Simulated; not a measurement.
**RaSe (zincblende): how the settings move a single-point run**

How sensitive is a single-point run of RaSe (zincblende) to its settings? A reference run comes first, then five runs with altered input.

Method: reference: DFT PBEsol, scalar-relativistic, plane waves, PAW.

2 further runs of the same task are left out: 1 that didn't finish, 1 set aside as unsound or not needed.

## (1) Starting point

The structure is cubic, space group F-43m (No. 216). The conventional cell has a = 7.414 Å, b = 7.414 Å, c = 7.414 Å, α = 90.00°, β = 90.00°, γ = 90.00°. Ra (site symmetry -43m) is surrounded by 4 Se at 3.21 Å. Se (site symmetry -43m) is surrounded by 4 Ra at 3.21 Å.

Coordinates:

```
Ra Se
1.0
     0.00000    3.70701    3.70701
     3.70701    0.00000    3.70701
     3.70701    3.70701    0.00000
Ra Se
1 1
Direct
  0.00000 0.00000 0.00000
  0.25000 0.25000 0.25000
```

## (2) Baseline

input.yaml

```yaml
crystal:
  lattice:
    - [0.0, 3.7070114658, 3.7070114658]
    - [3.7070114658, 0.0, 3.7070114658]
    - [3.7070114658, 3.7070114658, 0.0]
  atoms:
    - { symbol: Ra, position: [0.0, 0.0, 0.0] }
    - { symbol: Se, position: [0.25, 0.25, 0.25] }
basis:
  ecutwfc: 600
  ecutrho_ratio: 5
kpoints:
  mp_grid: { grid: [6, 6, 6] }
hamiltonian:
  xc: pbesol
scf:
  occupations: { method: gaussian, width: 0.05 }
output:
  forces: true
  stress: true
  eigenvalues: true
```

Command:

```
$ dft run input.yaml --threads 4 --pin off --max-ram 4096MiB --backend cpu --events-out ev --progress --plain --runs-dir out
```

The main lines of its log:

```text
[...]
Basis set: ecut = 600 eV, 3479 PW (Γ), exchange–correlation on 96×96×96 points (8 copies of the dense FFT grid, shifted against one another)
[...]
k-points: 16 of 216 (time reversal used)
[...]
SCF iter   1: F=—  HF=-20615.346664 eV  |F-HF|=—  |Δ(HF+E_count)|=         —  Δρ=5.52e-2  dr2=6.20e0  ethr=3.10e-3  ⟨swp⟩=8.8  Hψ=2119  notcnv=0
preconditioner: auto → none  [insulator: Δε(μ)=0.968 eV  Ē_g=10.776 eV  σ=0.050 eV  W_gap=1.00  n_scr=14 (ndim 8)  ℏωp=13.8 eV  f_vac=0.079  D(μ)=0.00/eV (n_scr^D=0)  ε∞_Penn≈2.6]
SCF iter   2: F=—  HF=-20613.166331 eV  |F-HF|=—  |Δ(HF+E_count)|=    2.18e0  Δρ=2.49e-2  dr2=9.29e-1  ethr=3.10e-3  ⟨swp⟩=5.0  Hψ=1100  notcnv=0
[...]
SCF iter   7: F=—  HF=-20612.843194 eV  |F-HF|=—  |Δ(HF+E_count)|=   6.70e-5  Δρ=8.20e-6  dr2=9.31e-8  ethr=2.78e-10  ⟨swp⟩=8.4  Hψ=2454  notcnv=0
SCF iter   8: F=-20612.843194 eV  HF=-20612.843194 eV  |F-HF|=1.09e-8  |Δ(HF+E_count)|=   2.72e-7  Δρ=2.01e-6  dr2=3.35e-9  ethr=2.59e-10  ⟨swp⟩=3.9  Hψ=1595  notcnv=0
[...]
SCF converged after 8 iterations
Free energy (F): -20612.843194 eV
[...]
E sigma→0 (E₀):  -20612.843194 eV
Fermi energy:    5.548725 eV
[...]
  P = ⅓ Tr σ = 0.0008 GPa (0.008 kbar)
[...]
```

Wall time 2.5 s (4 threads of Arm Neoverse V1, shared host); peak memory 0.57 GiB.

## (3) Changing settings: mp_grid.grid [4, 4, 4], scf.algorithm density_mixing

input.yaml, as its differences from that of step 2:

```diff
@@ -12,3 +12,3 @@
 kpoints:
-  mp_grid: { grid: [6, 6, 6] }
+  mp_grid: { grid: [4, 4, 4] }
 hamiltonian:
@@ -17,2 +17,3 @@
   occupations: { method: gaussian, width: 0.05 }
+  algorithm: density_mixing
 output:
@@ -20,2 +21 @@
   stress: true
-  eigenvalues: true
```

Command:

```
$ dft run input.yaml --threads 4 --pin off --max-ram 4096MiB --backend cpu --events-out ev --progress --plain --runs-dir out
```

Output, shortened:

```text
Warning: RAYON_NUM_THREADS=4 ignored (pool sized by the plan → 4); use --threads N
[...]
Pseudopotentials: kind: paw
Pseudopotential: Ra, paw, valence charge 20, recommended cutoff 540 eV (normal), Ra.paw
Pseudopotential: Se, paw, valence charge 16, recommended cutoff 420 eV (normal), Se.paw
Functional definition: PBEsol
[...]
Crystal: 2 atoms, lattice volume = 101.883 Å³
Basis set: ecut = 600 eV, 3479 PW (Γ), exchange–correlation on 96×96×96 points (8 copies of the dense FFT grid, shifted against one another)
Bands: 22, of which v1, the nominal top of the filled ones, is band 18 counted from 1 (17 counted from 0)
Symmetry: 24 space group operations
Space group: F-43m (ITA 216), of the structure as read, at distance tolerance 4.7e-5 Å
k-points: 8 of 64 (time reversal used)
[...]
SCF iter   1: F=—  HF=-20615.346317 eV  |F-HF|=—  |Δ(HF+E_count)|=         —  Δρ=5.52e-2  dr2=6.20e0  ethr=3.10e-3  ⟨swp⟩=8.9  Hψ=1052  notcnv=0
[...]
SCF iter   8: F=-20612.843085 eV  HF=-20612.843085 eV  |F-HF|=1.03e-8  |Δ(HF+E_count)|=   2.62e-7  Δρ=2.07e-6  dr2=3.37e-9  ethr=2.55e-10  ⟨swp⟩=3.0  Hψ=680  notcnv=0
[...]
SCF converged after 8 iterations
Free energy (F): -20612.843085 eV
[...]
E sigma→0 (E₀):  -20612.843085 eV
Fermi energy:    5.549209 eV
[...]
--- Forces (eV/Å), atoms counted from 1 ---
  atom   1  Ra     0.00000000    -0.00000000     0.00000000
  atom   2  Se    -0.00000000     0.00000000    -0.00000000
[...]
--- Stress (GPa, compression-positive) ---
       -0.002150      -0.000000      -0.000000
        0.000000      -0.002150       0.000000
        0.000000       0.000000      -0.002150
  P = ⅓ Tr σ = -0.0022 GPa (-0.022 kbar)
```

It took 1.4 s on 4 threads of Arm Neoverse V1, shared host; peak memory 0.54 GiB.

Changing the k-point mesh and solver leaves the energy as it was (+0.1 meV/atom). Cost: 1.4 s against 2.5 s.

## (4) Changed: xc_grid 2, mixing.algorithm anderson, mixing.beta 0.05, preconditioner local_kerker

input.yaml, as its differences from that of step 2:

```diff
@@ -11,2 +11,3 @@
   ecutrho_ratio: 5
+  xc_grid: 2
 kpoints:
@@ -17,2 +18,3 @@
   occupations: { method: gaussian, width: 0.05 }
+  mixing: { algorithm: anderson, beta: 0.05, preconditioner: local_kerker }
 output:
@@ -20,2 +22 @@
   stress: true
-  eigenvalues: true
```

Command:

```
$ dft run input.yaml --threads 4 --pin off --max-ram 4096MiB --backend cpu --events-out ev --progress --plain --runs-dir out
```

Output, shortened:

```text
Warning: RAYON_NUM_THREADS=4 ignored (pool sized by the plan → 4); use --threads N
[...]
Pseudopotentials: kind: paw
Pseudopotential: Ra, paw, valence charge 20, recommended cutoff 540 eV (normal), Ra.paw
Pseudopotential: Se, paw, valence charge 16, recommended cutoff 420 eV (normal), Se.paw
Functional definition: PBEsol
[...]
Crystal: 2 atoms, lattice volume = 101.883 Å³
Basis set: ecut = 600 eV, 3479 PW (Γ), exchange–correlation on 96×96×96 points (8 copies of the dense FFT grid, shifted against one another)
Bands: 22, of which v1, the nominal top of the filled ones, is band 18 counted from 1 (17 counted from 0)
Symmetry: 24 space group operations
Space group: F-43m (ITA 216), of the structure as read, at distance tolerance 4.7e-5 Å
k-points: 16 of 216 (time reversal used)
[...]
SCF iter   1: F=—  HF=-20615.346664 eV  |F-HF|=—  |Δ(HF+E_count)|=         —  Δρ=5.52e-2  dr2=6.20e0  ethr=3.10e-3  ⟨swp⟩=8.8  Hψ=2119  notcnv=0
[...]
SCF iter  17: F=-20612.843194 eV  HF=-20612.843194 eV  |F-HF|=3.89e-9  |Δ(HF+E_count)|=   8.51e-8  Δρ=6.71e-7  dr2=2.67e-10  ethr=4.92e-11  ⟨swp⟩=4.4  Hψ=1119  notcnv=0
[...]
SCF converged after 17 iterations
Stability not checked: this state was not tested for a lower state beside it, because the mixer in use, unlike msr1, does not test its closes by its own steps (another_mixer; see scf.mixing.algorithm and scf.lower_state_search)
Free energy (F): -20612.843194 eV
[...]
E sigma→0 (E₀):  -20612.843194 eV
Fermi energy:    5.548845 eV
[...]
--- Forces (eV/Å), atoms counted from 1 ---
  atom   1  Ra     0.00000000    -0.00000000     0.00000000
  atom   2  Se    -0.00000000     0.00000000    -0.00000000
[...]
--- Stress (GPa, compression-positive) ---
        0.000734       0.000000      -0.000000
        0.000000       0.000734       0.000000
       -0.000000       0.000000       0.000734
  P = ⅓ Tr σ = 0.0007 GPa (0.007 kbar)
```

Wall time 3.5 s (4 threads of Arm Neoverse V1, shared host); peak memory 0.57 GiB.

The changed mixing doesn't alter the result here (within 0.5 meV/atom). Cost: 17 SCF cycles against 8.

## (5) Variant: dr2_threshold 1.0e-09

input.yaml, as its differences from that of step 2:

```diff
@@ -17,2 +17,3 @@
   occupations: { method: gaussian, width: 0.05 }
+  convergence: { dr2_threshold: 1.0e-09 }
 output:
@@ -20,2 +21,5 @@
   stress: true
-  eigenvalues: true
+  write_density: true
+  write_potential: true
+  elf: true
+  volumetric_format: npy
```

Command:

```
$ dft run input.yaml --threads 4 --pin off --max-ram 4096MiB --backend cpu --events-out ev --progress --plain --runs-dir out
```

Output, shortened:

```text
Warning: output.stress: scf.convergence.dr2_threshold = 1e-9 eV is looser than the 2e-10 eV advised for a printed stress (1e-10 eV for each atom of the cell: 2). What an SCF threshold leaves in a stress goes as its square root, and in the free energy as the threshold itself, and one [...]
Warning: RAYON_NUM_THREADS=4 ignored (pool sized by the plan → 4); use --threads N
[...]
Pseudopotentials: kind: paw
Pseudopotential: Ra, paw, valence charge 20, recommended cutoff 540 eV (normal), Ra.paw
Pseudopotential: Se, paw, valence charge 16, recommended cutoff 420 eV (normal), Se.paw
Functional definition: PBEsol
[...]
Crystal: 2 atoms, lattice volume = 101.883 Å³
Basis set: ecut = 600 eV, 3479 PW (Γ), exchange–correlation on 96×96×96 points (8 copies of the dense FFT grid, shifted against one another)
Bands: 22, of which v1, the nominal top of the filled ones, is band 18 counted from 1 (17 counted from 0)
Symmetry: 24 space group operations
Space group: F-43m (ITA 216), of the structure as read, at distance tolerance 4.7e-5 Å
k-points: 16 of 216 (time reversal used)
[...]
SCF iter   1: F=—  HF=-20615.346664 eV  |F-HF|=—  |Δ(HF+E_count)|=         —  Δρ=5.52e-2  dr2=6.20e0  ethr=3.10e-3  ⟨swp⟩=8.8  Hψ=2119  notcnv=0
[...]
SCF iter   9: F=-20612.843194 eV  HF=-20612.843194 eV  |F-HF|=2.18e-11  |Δ(HF+E_count)|=   1.47e-8  Δρ=2.97e-7  dr2=8.17e-11  ethr=2.78e-12  ⟨swp⟩=12.4  Hψ=2861  notcnv=0
[...]
SCF converged after 9 iterations
Free energy (F): -20612.843194 eV
[...]
E sigma→0 (E₀):  -20612.843194 eV
Fermi energy:    5.548824 eV
[...]
--- Forces (eV/Å), atoms counted from 1 ---
  atom   1  Ra     0.00000000    -0.00000000     0.00000000
  atom   2  Se    -0.00000000     0.00000000     0.00000000
[...]
--- Stress (GPa, compression-positive) ---
        0.000725      -0.000000      -0.000000
       -0.000000       0.000725       0.000000
       -0.000000       0.000000       0.000725
  P = ⅓ Tr σ = 0.0007 GPa (0.007 kbar)
--- Band table (eV; the first three rows and the last of 16) ---
  k-point 0: bands = ["-57.6611", "-57.6611", "-57.6570", "-57.6570", "-57.6570", "-40.5667", "-40.5667", "-40.5667", "-40.5645", "-40.5645", "-23.7359", "-5.8696", "-5.4738", "-5.4738", "-5.4738", "3.8908", "3.8908", "3.8908", "6.4992", "9.5888", "9.5888", "11.0539"]
[...]
```

It took 2.9 s on 4 threads of Arm Neoverse V1, shared host; peak memory 0.58 GiB.

The changed convergence setting doesn't alter the result here (within 0.5 meV/atom).

## (6) Variant: preconditioner kerker_dos

input.yaml, as its differences from that of step 2:

```diff
@@ -17,2 +17,3 @@
   occupations: { method: gaussian, width: 0.05 }
+  mixing: { preconditioner: kerker_dos }
 output:
@@ -20,2 +21,5 @@
   stress: true
-  eigenvalues: true
+  write_density: true
+  write_potential: true
+  elf: true
+  volumetric_format: npy
```

Command:

```
$ dft run input.yaml --threads 4 --pin off --max-ram 4096MiB --backend cpu --events-out ev --progress --plain --runs-dir out
```

Output, shortened:

```text
Warning: RAYON_NUM_THREADS=4 ignored (pool sized by the plan → 4); use --threads N
[...]
Pseudopotentials: kind: paw
Pseudopotential: Ra, paw, valence charge 20, recommended cutoff 540 eV (normal), Ra.paw
Pseudopotential: Se, paw, valence charge 16, recommended cutoff 420 eV (normal), Se.paw
Functional definition: PBEsol
[...]
Crystal: 2 atoms, lattice volume = 101.883 Å³
Basis set: ecut = 600 eV, 3479 PW (Γ), exchange–correlation on 96×96×96 points (8 copies of the dense FFT grid, shifted against one another)
Bands: 22, of which v1, the nominal top of the filled ones, is band 18 counted from 1 (17 counted from 0)
Symmetry: 24 space group operations
Space group: F-43m (ITA 216), of the structure as read, at distance tolerance 4.7e-5 Å
k-points: 16 of 216 (time reversal used)
[...]
SCF iter   1: F=—  HF=-20615.346664 eV  |F-HF|=—  |Δ(HF+E_count)|=         —  Δρ=5.52e-2  dr2=6.20e0  ethr=3.10e-3  ⟨swp⟩=8.8  Hψ=2119  notcnv=0
[...]
SCF iter   8: F=-20612.843194 eV  HF=-20612.843194 eV  |F-HF|=1.09e-8  |Δ(HF+E_count)|=   2.72e-7  Δρ=2.01e-6  dr2=3.35e-9  ethr=2.59e-10  ⟨swp⟩=8.0  Hψ=2658  notcnv=0
[...]
SCF converged after 8 iterations
Free energy (F): -20612.843194 eV
[...]
E sigma→0 (E₀):  -20612.843194 eV
Fermi energy:    5.548725 eV
[...]
--- Forces (eV/Å), atoms counted from 1 ---
  atom   1  Ra     0.00000000    -0.00000000    -0.00000000
  atom   2  Se    -0.00000000     0.00000000    -0.00000000
[...]
--- Stress (GPa, compression-positive) ---
        0.000843      -0.000000      -0.000000
       -0.000000       0.000843       0.000000
       -0.000000       0.000000       0.000843
  P = ⅓ Tr σ = 0.0008 GPa (0.008 kbar)
--- Band table (eV; the first three rows and the last of 16) ---
  k-point 0: bands = ["-57.6611", "-57.6611", "-57.6570", "-57.6570", "-57.6570", "-40.5670", "-40.5670", "-40.5670", "-40.5648", "-40.5648", "-23.7359", "-5.8696", "-5.4738", "-5.4738", "-5.4738", "3.8907", "3.8907", "3.8907", "6.4990", "9.5888", "9.5888", "11.0538"]
[...]
```

Wall time 3.3 s (4 threads of Arm Neoverse V1, shared host); peak memory 0.58 GiB.

Energy and cycle count are those of the reference, so the change (mixing) left the result and the number of cycles as they were.

## (7) Changing settings: ecutwfc 550 eV, ecutrho_ratio 6, occupations.method fermi_dirac, occupations.width 0.025

input.yaml, as its differences from that of step 2:

```diff
@@ -9,4 +9,4 @@
 basis:
-  ecutwfc: 600
-  ecutrho_ratio: 5
+  ecutwfc: "550 eV"
+  ecutrho_ratio: 6
 kpoints:
@@ -16,3 +16,3 @@
 scf:
-  occupations: { method: gaussian, width: 0.05 }
+  occupations: { method: fermi_dirac, width: 0.025 }
 output:
@@ -20,2 +20,5 @@
   stress: true
-  eigenvalues: true
+  write_density: true
+  write_potential: true
+  elf: true
+  volumetric_format: npy
```

Command:

```
$ dft run input.yaml --threads 4 --pin off --max-ram 4096MiB --backend cpu --events-out ev --progress --plain --runs-dir out
```

Output, shortened:

```text
Warning: RAYON_NUM_THREADS=4 ignored (pool sized by the plan → 4); use --threads N
[...]
Pseudopotentials: kind: paw
Pseudopotential: Ra, paw, valence charge 20, recommended cutoff 540 eV (normal), Ra.paw
Pseudopotential: Se, paw, valence charge 16, recommended cutoff 420 eV (normal), Se.paw
Functional definition: PBEsol
[...]
Crystal: 2 atoms, lattice volume = 101.883 Å³
Basis set: ecut = 550 eV, 2975 PW (Γ), exchange–correlation on 100×100×100 points (8 copies of the dense FFT grid, shifted against one another)
Bands: 22, of which v1, the nominal top of the filled ones, is band 18 counted from 1 (17 counted from 0)
Symmetry: 24 space group operations
Space group: F-43m (ITA 216), of the structure as read, at distance tolerance 4.7e-5 Å
k-points: 16 of 216 (time reversal used)
[...]
SCF iter   1: F=—  HF=-20615.346360 eV  |F-HF|=—  |Δ(HF+E_count)|=         —  Δρ=5.52e-2  dr2=6.20e0  ethr=3.10e-3  ⟨swp⟩=8.8  Hψ=2157  notcnv=0
[...]
SCF iter   8: F=-20612.843118 eV  HF=-20612.843118 eV  |F-HF|=9.55e-9  |Δ(HF+E_count)|=   3.05e-7  Δρ=1.89e-6  dr2=2.98e-9  ethr=2.64e-10  ⟨swp⟩=7.9  Hψ=2554  notcnv=0
[...]
SCF converged after 8 iterations
Free energy (F): -20612.843118 eV
[...]
E sigma→0 (E₀):  -20612.843118 eV
Fermi energy:    5.582942 eV
[...]
--- Forces (eV/Å), atoms counted from 1 ---
  atom   1  Ra     0.00000000    -0.00000000     0.00000000
  atom   2  Se    -0.00000000     0.00000000    -0.00000000
[...]
--- Stress (GPa, compression-positive) ---
        0.000883      -0.000000      -0.000000
       -0.000000       0.000883       0.000000
       -0.000000       0.000000       0.000883
  P = ⅓ Tr σ = 0.0009 GPa (0.009 kbar)
--- Band table (eV; the first three rows and the last of 16) ---
  k-point 0: bands = ["-57.6611", "-57.6611", "-57.6569", "-57.6569", "-57.6569", "-40.5670", "-40.5670", "-40.5670", "-40.5648", "-40.5648", "-23.7359", "-5.8696", "-5.4738", "-5.4738", "-5.4738", "3.8907", "3.8907", "3.8907", "6.4990", "9.5888", "9.5888", "11.0538"]
[...]
```

Run time: 3.1 s. Hardware: 4 threads of Arm Neoverse V1, shared host; peak memory 0.6 GiB.

Changing the cutoff, numerical grids and smearing leaves the energy as it was (0.0 meV/atom).

## (8) Comparison

```tsv
run	ending	energy change	pressure (GPa)	gap (eV)	force (eV/Å)	cycles	time
reference	converged	0	0.0	1.90	0.00	8	2.5 s
1: mp_grid.grid [4, 4, 4], scf.algorithm density_mixing	converged	+0.1 meV/atom	0.0	1.90	0.00	8	1.4 s
2: xc_grid 2, mixing.algorithm anderson, mixing.beta 0.05, preconditioner local_kerker	converged	0.0 meV/atom	0.0	1.90	0.00	17	3.5 s
3: dr2_threshold 1.0e-09	converged	0.0 meV/atom	0.0	1.90	0.00	9	2.9 s
4: preconditioner kerker_dos	converged	0.0 meV/atom	0.0	1.90	0.00	8	3.3 s
5: ecutwfc 550 eV, ecutrho_ratio 6, occupations.method fermi_dirac, occupations.width 0.025	converged	0.0 meV/atom (σ→0)	0.0	1.90	0.00	8	3.1 s
```

Times don't compare one to one where runs were asked for different outputs or read a saved state (see the inputs); cycles may leave out searches for a lower state.

Residual by cycle in the longest SCF loop of each run; runs are numbered as in the table. The quantity is the density residual dr2, in eV.

```tsv
cycle	reference	run 1	run 2	run 3	run 4	run 5
1	6.2	6.2	6.2	6.2	6.2	6.2
2	0.929	0.925	5.65	0.929	0.929	0.926
4	0.00476	0.0048	0.332	0.00476	0.00476	0.00475
5	1.1e-4	1.1e-4	0.0192	1.1e-4	1.1e-4	1.2e-4
7	9.3e-8	9.2e-8	0.00458	9.4e-8	9.3e-8	9.5e-8
8	3.3e-9	3.4e-9	0.00325	4.0e-9	3.3e-9	3.0e-9
10	-	-	5.7e-5	-	-	-
11	-	-	1.1e-4	-	-	-
13	-	-	2.8e-6	-	-	-
14	-	-	7.4e-7	-	-	-
16	-	-	3.7e-8	-	-	-
17	-	-	2.7e-10	-	-	-
```

**Reading.** The gap of the reference lacks spin-orbit coupling, though the cell holds Ra.

These are semilocal Kohn-Sham gaps, which aren't the measured quantity. Such gaps usually fall short of the measured ones.
